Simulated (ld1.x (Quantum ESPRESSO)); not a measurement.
# Pseudopotential generation for fluorine: TM, LDA (PW92)

Aim: build the potential from the settings below, then test how well it stands in for the atom: other configurations, scattering, ghost states and the plane-wave cutoff that it needs.

Method: ld1.x (Quantum ESPRESSO) 7.5, LDA (PW92), scalar-relativistic.

## (1) Starting point

The settings as typed:

```json
{"element": "fluorine (F, Z = 9)", "type": "norm-conserving Troullier–Martins (Kleinman–Bylander form)", "frozen core": "[He]", "valence charge": "7", "reference configuration": "2s2 2p4 (charge +1)", "partial waves": "2s (bound): rc 0.80 bohr; 3d channel at 0.05 Ry: rc 1.05 bohr; 2p (bound): rc 1.25 bohr", "local potential": "the p channel", "core correction": "a·sin(br)/r model core inside 0.40 bohr"}
```

The outer shells as boxes (Hund's rule for the drawing; the calculation is spin-unpolarised):

```
[He] core
2s [↑↓]
2p [↑↓][↑ ][↑ ]
```

## (2) Generating the potential

File F.in:

```
 &input
   title='F', zed=9., rel=1, dft='PW', iswitch=3,
   config='[He] 2s2 2p4 3d-2',
   nld=3, rlderiv=1.35, eminld=-5.0, emaxld=5.0, deld=0.02
 /
 &inputp
   pseudotype=2, tm=.true., lloc=1,
   nlcc=.true., rcore=0.40,
   file_pseudopw='F.UPF', file_wfcaegen='ae.wfc', file_wfcncgen='nc.wfc', file_beta='beta', file_chi='chi'
 /
3
2S  1  0   2.00   0.00  0.80  0.80  0.0
3D  3  2  -2.00   0.05  1.05  1.05  0.0
2P  2  1   4.00   0.00  1.25  1.25  0.0
 &test
   configts(1)='2s2 2p4'
 /
```

Command:

```console
$ ld1.x < F.in > F.out
```

What the program wrote to F.out (without the banner and most projector matrices):

```text
     Program LD1 v.7.5
     --------------------------- All-electron run ----------------------------

     F
     scalar relativistic calculation

     atomic number is  9.00
     dft =PW   lsd =0 sic =0 latt =0  beta=0.20 tr2=1.0E-14
     Exchange-correlation= PW
                           (   1   4   0   0   0   0   0)
     mesh =1105 r(mesh) =  99.76081 a.u. xmin = -7.00 dx = 0.01250
     1 Ry =  13.60569312 eV, c = 137.03599908

     n l     nl                  e(Ry)          e(Ha)          e(eV)
     1 0     1S 1( 2.00)       -49.9546       -24.9773      -679.6670
     2 0     2S 1( 2.00)        -3.4601        -1.7300       -47.0765
     2 1     2P 1( 4.00)        -2.0917        -1.0459       -28.4594

     final scf error:  4.0E-15 reached in  17 iterations

     Etot =    -196.940115 Ry,     -98.470057 Ha,   -2679.506764 eV

     Ekin =     196.504144 Ry,      98.252072 Ha,    2673.575075 eV
     Encl =    -462.772979 Ry,    -231.386489 Ha,   -6296.347137 eV
     Eh   =      87.562989 Ry,      43.781495 Ha,    1191.355159 eV
     Exc  =     -18.234268 Ry,      -9.117134 Ha,    -248.089860 eV

     normalization and overlap integrals

     s(1S/1S) =  1.000000  <r> =   0.1772  <r2> =    0.0424  r(max) =   0.1154
     s(2S/2S) =  1.000000  <r> =   0.9669  <r2> =    1.1273  r(max) =   0.7522
     s(2P/2P) =  1.000000  <r> =   0.9827  <r2> =    1.2428  r(max) =   0.6806

     ------------------------ End of All-electron run ------------------------

     --------------------- Generating NC pseudopotential ---------------------

      Generating local pot.: lloc=1, matching radius rcloc =   1.2500

      Computing core charge for nlcc:

       r > 0.40 : true rho core
       r < 0.40 : rho core = a sin(br)/r    a=   4.93  b=   6.65

      Integrated core pseudo-charge :   0.39

      Wfc   2S  rcut= 0.801  Using Troullier-Martins method

      Wfc   3D  rcut= 1.054  Using Troullier-Martins method

     ------------------- End of pseudopotential generation -------------------

     [... the all-electron block is printed once more ...]


     Computing logarithmic derivative in   1.34520
     Computing logarithmic derivative in   1.34520
     Computing the partial wave expansion
     R is outside the sphere for l=    0 j= 0.00
       no projector for channel:   1
     R is outside the sphere for l=    2 j= 0.00

     ---------------------- Testing the pseudopotential ----------------------

     F
     scalar relativistic calculation

     atomic number is  9.00   valence charge is  7.00
     dft =PW   lsd =0 sic =0 latt =0  beta=0.20 tr2=1.0E-14
     mesh =1105 r(mesh) =  99.76081 xmin = -7.00 dx = 0.01250

     n l     nl             e AE (Ry)        e PS (Ry)    De AE-PS (Ry)
     1 0     2S   1( 2.00)       -3.46006       -3.46013        0.00007
     2 1     2P   1( 4.00)       -2.09172       -2.09174        0.00001

     eps = 1.8E-15  iter = 10

     Etot =    -196.940115 Ry,     -98.470057 Ha,   -2679.506764 eV
     Etotps =   -47.133853 Ry,     -23.566926 Ha,    -641.288739 eV

     Ekin =      31.597088 Ry,      15.798544 Ha,     429.900282 eV
     Encl =    -108.924942 Ry,     -54.462471 Ha,   -1481.999340 eV
     Ehrt =      33.472808 Ry,      16.736404 Ha,     455.420751 eV
     Ecxc =      -8.651964 Ry,      -4.325982 Ha,    -117.715965 eV
     (Ecc =      -0.627428 Ry,      -0.313714 Ha,      -8.536595 eV)
     Epseu=       5.373158 Ry,       2.686579 Ha,      73.105534 eV

     ---------------------- End of pseudopotential test ----------------------
```

It took 1.1 s on 1 thread of Neoverse-V1, shared host. (Generation and the later configuration tests together.)

Partial waves on a coarse radial grid (AE all-electron, PS pseudo):

```
r (bohr)   2p AE   2p PS    2s AE   2s PS
   0.062  0.0681  0.0265  -0.4356  0.0804
   0.125  0.2132  0.1045  -0.4305  0.1653
   0.188  0.3767  0.2250  -0.2318  0.2568
   0.250  0.5282  0.3713   0.0253  0.3561
   0.312  0.6585  0.5286   0.2809  0.4660
   0.375  0.7651  0.6826   0.5096  0.5874
   0.438  0.8457  0.8158   0.6956  0.7125
   0.500  0.9017  0.9163   0.8354  0.8289
   0.562  0.9375  0.9824   0.9353  0.9266
   0.625  0.9563  1.0156   1.0011  0.9970
   0.688  0.9605  1.0200   1.0368  1.0360
   0.750  0.9534  1.0036   1.0481  1.0481
   0.812  0.9374  0.9743   1.0409  1.0409
   0.875  0.9142  0.9374   1.0191  1.0191
   0.938  0.8859  0.8982   0.9864  0.9864
   1.000  0.8543  0.8596   0.9467  0.9467
   1.062  0.8202  0.8219   0.9019  0.9019
   1.125  0.7840  0.7843   0.8531  0.8531
   1.188  0.7469  0.7469   0.8027  0.8027
   1.250  0.7101  0.7101   0.7526  0.7526
   1.312  0.6735  0.6735   0.7029  0.7029
   1.375  0.6368  0.6368   0.6535  0.6535
   1.438  0.6009  0.6009   0.6058  0.6058
   1.500  0.5666  0.5666   0.5607  0.5607
   1.562  0.5334  0.5334   0.5179  0.5179
   1.625  0.5010  0.5010   0.4767  0.4767
```

## (3) Transferability test

File F.test.in:

```
 &input
   title='F', zed=9., rel=1, dft='PW', iswitch=2,
   config='[He] 2s2 2p4 3d-2'
 /
 &test
   file_pseudo='F.UPF', nconf=10,
   configts(1)='2s2 2p4',
   configts(2)='2s2 2p5',
   configts(3)='2s2 2p3',
   configts(4)='2s2 2p2',
   configts(5)='2s1 2p6',
   configts(6)='2s2 2p1',
   configts(7)='2s2 2p4.5',
   configts(8)='2s2 2p5.3',
   configts(9)='2s2 2p4', lsdts(9)=1,
   configts(10)='2s2 2p5', lsdts(10)=1
 /
```

Command:

```console
$ ld1.x < F.test.in > F.test.out
```

F.test.out, the pseudopotential blocks:

```text
     ---------------------- Testing the pseudopotential ----------------------

     F
     scalar relativistic calculation

     atomic number is  9.00   valence charge is  7.00
     dft =PW   lsd =0 sic =0 latt =0  beta=0.20 tr2=1.0E-14
     mesh =1105 r(mesh) =  99.76081 xmin = -7.00 dx = 0.01250

     n l     nl             e AE (Ry)        e PS (Ry)    De AE-PS (Ry)
     1 0     2S   1( 2.00)       -3.46006       -3.46013        0.00007
     2 1     2P   1( 4.00)       -2.09172       -2.09174        0.00001

     eps = 1.9E-15  iter = 10

     Etot =    -196.940115 Ry,     -98.470057 Ha,   -2679.506764 eV
     Etotps =   -47.133853 Ry,     -23.566926 Ha,    -641.288739 eV

     Ekin =      31.597088 Ry,      15.798544 Ha,     429.900282 eV
     Encl =    -108.924942 Ry,     -54.462471 Ha,   -1481.999340 eV
     Ehrt =      33.472808 Ry,      16.736404 Ha,     455.420751 eV
     Ecxc =      -8.651964 Ry,      -4.325982 Ha,    -117.715965 eV
     (Ecc =      -0.627428 Ry,      -0.313714 Ha,      -8.536595 eV)
     Epseu=       5.373158 Ry,       2.686579 Ha,      73.105534 eV

     ---------------------- End of pseudopotential test ----------------------

     ---------------------- Testing the pseudopotential ----------------------

     F
     [...]
     n l     nl             e AE (Ry)        e PS (Ry)    De AE-PS (Ry)
     1 0     2S   1( 2.00)       -2.17916       -2.17379       -0.00537  !
     2 1     2P   1( 5.00)       -0.83019       -0.82844       -0.00174

     eps = 3.4E-15  iter = 12

     Etot =    -198.377594 Ry,     -99.188797 Ha,   -2699.064669 eV
     Etotps =   -48.570714 Ry,     -24.285357 Ha,    -660.838232 eV
     dEtot_ae =      -1.437480 Ry
     dEtot_ps =      -1.436861 Ry,   Delta E=      -0.000618 Ry

     [...]
     ---------------------- End of pseudopotential test ----------------------

     ---------------------- Testing the pseudopotential ----------------------

     F
     [...]
     n l     nl             e AE (Ry)        e PS (Ry)    De AE-PS (Ry)
     1 0     2S   1( 2.00)       -4.96952       -4.97387        0.00434
     2 1     2P   1( 3.00)       -3.61028       -3.60480       -0.00548  !

     eps = 3.4E-15  iter = 10

     Etot =    -194.109079 Ry,     -97.054540 Ha,   -2640.988564 eV
     Etotps =   -44.304319 Ry,     -22.152160 Ha,    -602.790971 eV
     dEtot_ae =       2.831035 Ry
     dEtot_ps =       2.829534 Ry,   Delta E=       0.001502 Ry

     [...]
     ---------------------- End of pseudopotential test ----------------------

     ---------------------- Testing the pseudopotential ----------------------

     F
     [...]
     n l     nl             e AE (Ry)        e PS (Ry)    De AE-PS (Ry)
     1 0     2S   1( 2.00)       -6.67111       -6.67002       -0.00110
     2 1     2P   1( 2.00)       -5.35437       -5.32300       -0.03138  !

     eps = 5.8E-15  iter =  7

     Etot =    -189.644761 Ry,     -94.822381 Ha,   -2580.248426 eV
     Etotps =   -39.855937 Ry,     -19.927969 Ha,    -542.267651 eV
     dEtot_ae =       7.295353 Ry
     dEtot_ps =       7.277916 Ry,   Delta E=       0.017438 Ry

     [...]
     ---------------------- End of pseudopotential test ----------------------

     ---------------------- Testing the pseudopotential ----------------------

     F
     [...]
     n l     nl             e AE (Ry)        e PS (Ry)    De AE-PS (Ry)
     1 0     2S   1( 1.00)       -2.21471       -2.20696       -0.00775  !
     2 1     2P   1( 6.00)       -0.86015       -0.85982       -0.00033

     eps = 8.1E-15  iter = 12

     Etot =    -197.025824 Ry,     -98.512912 Ha,   -2680.672904 eV
     Etotps =   -47.224460 Ry,     -23.612230 Ha,    -642.521517 eV
     dEtot_ae =      -0.085710 Ry
     dEtot_ps =      -0.090608 Ry,   Delta E=       0.004898 Ry

     [...]
     ---------------------- End of pseudopotential test ----------------------

     ---------------------- Testing the pseudopotential ----------------------

     F
     [...]
     n l     nl             e AE (Ry)        e PS (Ry)    De AE-PS (Ry)
     1 0     2S   1( 2.00)       -8.54051       -8.51416       -0.02636  !
     2 1     2P   1( 1.00)       -7.30165       -7.20870       -0.09294  !

     eps = 1.7E-15  iter =  7

     Etot =    -183.332949 Ry,     -91.666474 Ha,   -2494.371840 eV
     Etotps =   -33.602454 Ry,     -16.801227 Ha,    -457.184679 eV
     dEtot_ae =      13.607166 Ry
     dEtot_ps =      13.531399 Ry,   Delta E=       0.075767 Ry

     [...]
     ---------------------- End of pseudopotential test ----------------------

     ---------------------- Testing the pseudopotential ----------------------

     F
     [...]
     n l     nl             e AE (Ry)        e PS (Ry)    De AE-PS (Ry)
     1 0     2S   1( 2.00)       -2.78764       -2.78470       -0.00294
     2 1     2P   1( 4.50)       -1.42591       -1.42528       -0.00063

     eps = 1.6E-16  iter = 12

     Etot =    -197.816709 Ry,     -98.908354 Ha,   -2691.433431 eV
     Etotps =   -48.010386 Ry,     -24.005193 Ha,    -653.214573 eV
     dEtot_ae =      -0.876594 Ry
     dEtot_ps =      -0.876533 Ry,   Delta E=      -0.000061 Ry

     [...]
     ---------------------- End of pseudopotential test ----------------------

     ---------------------- Testing the pseudopotential ----------------------

     F
     [...]
     n l     nl             e AE (Ry)        e PS (Ry)    De AE-PS (Ry)
     1 0     2S   1( 2.00)       -1.84976       -1.84349       -0.00627  !
     2 1     2P   1( 5.30)       -0.51071       -0.50850       -0.00221

     eps = 5.8E-15  iter = 12

     Etot =    -198.577940 Ry,     -99.288970 Ha,   -2701.790515 eV
     Etotps =   -48.770477 Ry,     -24.385238 Ha,    -663.556138 eV
     dEtot_ae =      -1.637826 Ry
     dEtot_ps =      -1.636624 Ry,   Delta E=      -0.001202 Ry

     [...]
     ---------------------- End of pseudopotential test ----------------------

     ---------------------- Testing the pseudopotential ----------------------

     F
     [...]
     n l     nl             e AE (Ry)        e PS (Ry)    De AE-PS (Ry)
     1 0     2S   1( 1.00)       -3.57113       -3.57731        0.00618  !
     2 1     2P   1( 3.00)       -2.20563       -2.20898        0.00335
     1 0     2S   2( 1.00)       -3.29539       -3.28784       -0.00755  !
     2 1     2P   2( 1.00)       -1.92429       -1.92033       -0.00397

     eps = 1.2E-16  iter = 12

     Etot =    -197.080076 Ry,     -98.540038 Ha,   -2681.411028 eV
     Etotps =   -47.277372 Ry,     -23.638686 Ha,    -643.241409 eV
     dEtot_ae =      -0.139961 Ry
     dEtot_ps =      -0.143519 Ry,   Delta E=       0.003558 Ry

     [...]
     ---------------------- End of pseudopotential test ----------------------

     ---------------------- Testing the pseudopotential ----------------------

     F
     [...]
     n l     nl             e AE (Ry)        e PS (Ry)    De AE-PS (Ry)
     1 0     2S   1( 1.00)       -2.23352       -2.23084       -0.00268
     2 1     2P   1( 3.00)       -0.88314       -0.88290       -0.00024
     1 0     2S   2( 1.00)       -2.11374       -2.10535       -0.00840  !
     2 1     2P   2( 2.00)       -0.76702       -0.76361       -0.00341

     eps = 2.8E-15  iter = 12

     Etot =    -198.406610 Ry,     -99.203305 Ha,   -2699.459451 eV
     Etotps =   -48.600519 Ry,     -24.300259 Ha,    -661.243743 eV
     dEtot_ae =      -1.466495 Ry
     dEtot_ps =      -1.466666 Ry,   Delta E=       0.000170 Ry

     [...]
     ---------------------- End of pseudopotential test ----------------------
```

Energies count from the reference configuration 2s2 2p4; the error is all-electron less pseudo. Spin-polarised rows fill open shells by Hund's rule and count from the unpolarised reference.

```tsv
valence configuration	charge	ΔE all-electron (eV)	error AE − PS (meV)
2s2 2p5	0	-19.558	-8.4
2s2 2p3	+2	38.518	+20
2s2 2p2	+3	99.258	+237
2s1 2p6	0	-1.166	+67
2s2 2p1	+4	185.135	+1031
2s2 2p4.5	+0.5	-11.927	-0.8
2s2 2p5.3	-0.3	-22.284	-16
2s2 2p4 (spin-polarised)	+1	-1.904	+48
2s2 2p5 (spin-polarised)	0	-19.953	+2.3
```

## (4) Scattering by logarithmic derivatives

Taken from the files of the generation run. The phase is arctan(r·u′/u) with u = r·R, unwrapped, with energies in Ry. A pole is an energy at which the radial function vanishes at the test radius. The pseudo phase is shifted by a multiple of π to meet the all-electron one at the reference energy. Levels narrower than the energy grid can be missing from the poles. The last column is the largest difference on the grid between −1 and +1 Ry.

| channel | radius (bohr) | reference (Ry) | poles AE | poles PS | window around the reference with phases within 0.05 rad (Ry) | largest difference near zero (rad) |
| --- | --- | --- | --- | --- | --- | --- |
| s | 1.34 | -3.46 | -1.34 | -1.30 | the whole range | 0.010 |
| p | 1.34 | -2.09 | -0.33 | -0.27 | below 3.1 | 0.018 |
| d | 1.34 | 0.05 | none | none | the whole range | 0.000 |

Phases (rad) along the scan:

```
E (Ry)    p AE    p PS    d AE    d PS
 -5.00   1.089   1.096   1.276   1.275
 -4.48   1.015   1.023   1.264   1.263
 -3.96   0.898   0.907   1.250   1.250
 -3.44   0.685   0.696   1.235   1.235
 -2.92   0.246   0.255   1.218   1.218
 -2.40  -0.494  -0.492   1.198   1.198
 -1.88  -1.057  -1.057   1.175   1.175
 -1.36  -1.333  -1.329   1.148   1.148
 -0.84  -1.480  -1.474   1.115   1.115
 -0.32  -1.573  -1.563   1.075   1.075
  0.20  -1.639  -1.626   1.026   1.026
  0.72  -1.691  -1.675   0.962   0.962
  1.24  -1.737  -1.716   0.879   0.879
  1.76  -1.779  -1.754   0.767   0.766
  2.28  -1.822  -1.789   0.611   0.608
  2.80  -1.866  -1.825   0.393   0.386
  3.32  -1.916  -1.862   0.101   0.086
  3.84  -1.974  -1.903  -0.240  -0.263
  4.36  -2.046  -1.949  -0.564  -0.591
  4.88  -2.138  -2.004  -0.819  -0.847
```

## (5) Cutoff and ghost test in a Bessel basis

A separate test, outside the generator: the pseudo-atom's Hamiltonian at the reference potential is diagonalised in spherical Bessel functions j_l(qr) that vanish at 20 bohr, with q² up to the cutoff.

All-electron valence levels (Ry): 2s -3.4601, 2p -2.0917. The lowest levels of each channel (Ry) by cutoff; the last column sums, over occupied levels, occupation times the distance from the level at 400 Ry. A positive value at high cutoff is not a bound level.

```
cutoff (Ry)     s #1     d #1     p #1     f #1  Σ f·Δε (mRy)
          8  -3.1862  -0.1227  -0.7933  -0.0412        5741.3
         18  -3.3056  -0.1230  -1.1871  -0.0412        3927.4
         30  -3.3259  -0.1230  -1.6117  -0.0412        2188.7
         50  -3.4072  -0.1231  -1.9843  -0.0412         535.5
         80  -3.4506  -0.1231  -2.0882  -0.0412          32.9
        120  -3.4556  -0.1231  -2.0913  -0.0412          10.8
        140  -3.4562  -0.1231  -2.0915  -0.0412           8.8
        180  -3.4585  -0.1231  -2.0917  -0.0412           3.3
        230  -3.4598  -0.1231  -2.0917  -0.0412           0.5
        300  -3.4600  -0.1231  -2.0917  -0.0412           0.2
        400  -3.4601  -0.1231  -2.0917  -0.0412           0.0
```

The sum stays within 10 mRy from 140 Ry and within 1 mRy from 230 Ry. The sum leaves out empty levels, which can need more. Ghost test: no level below the all-electron spectrum of its channel (s, d, p, f tested).

## (6) Outcome

| quantity | value |
| --- | --- |
| cutoffs for 10 and 1 mRy, occupied levels | 140 Ry and 230 Ry |
| bound ghosts | none found |
| largest test error (AE − PS), unpolarised tests | +1031 meV, for 2s2 2p1 |
| largest phase difference near zero energy, channels read | 0.018 rad |

What this shows: The worst unpolarised test, 2s2 2p1, is off by 1031 meV on 185.1 eV; by total energies transferability rates as poor. That test lies far up in energy; among those under 40 eV, nearer to bonding, the largest error is 67 meV. By its cutoff, 140 Ry for the looser tolerance, it is very hard. The slowest occupied level is 2s: taken alone it needs 200 Ry to come within 1 mRy, against 100 Ry for 2p. The Bessel-basis test finds no level below the valence levels. Near zero energy the phases of the channels with partial waves agree within 0.018 rad. These are tests on the free atom; a crystal test is still owed.
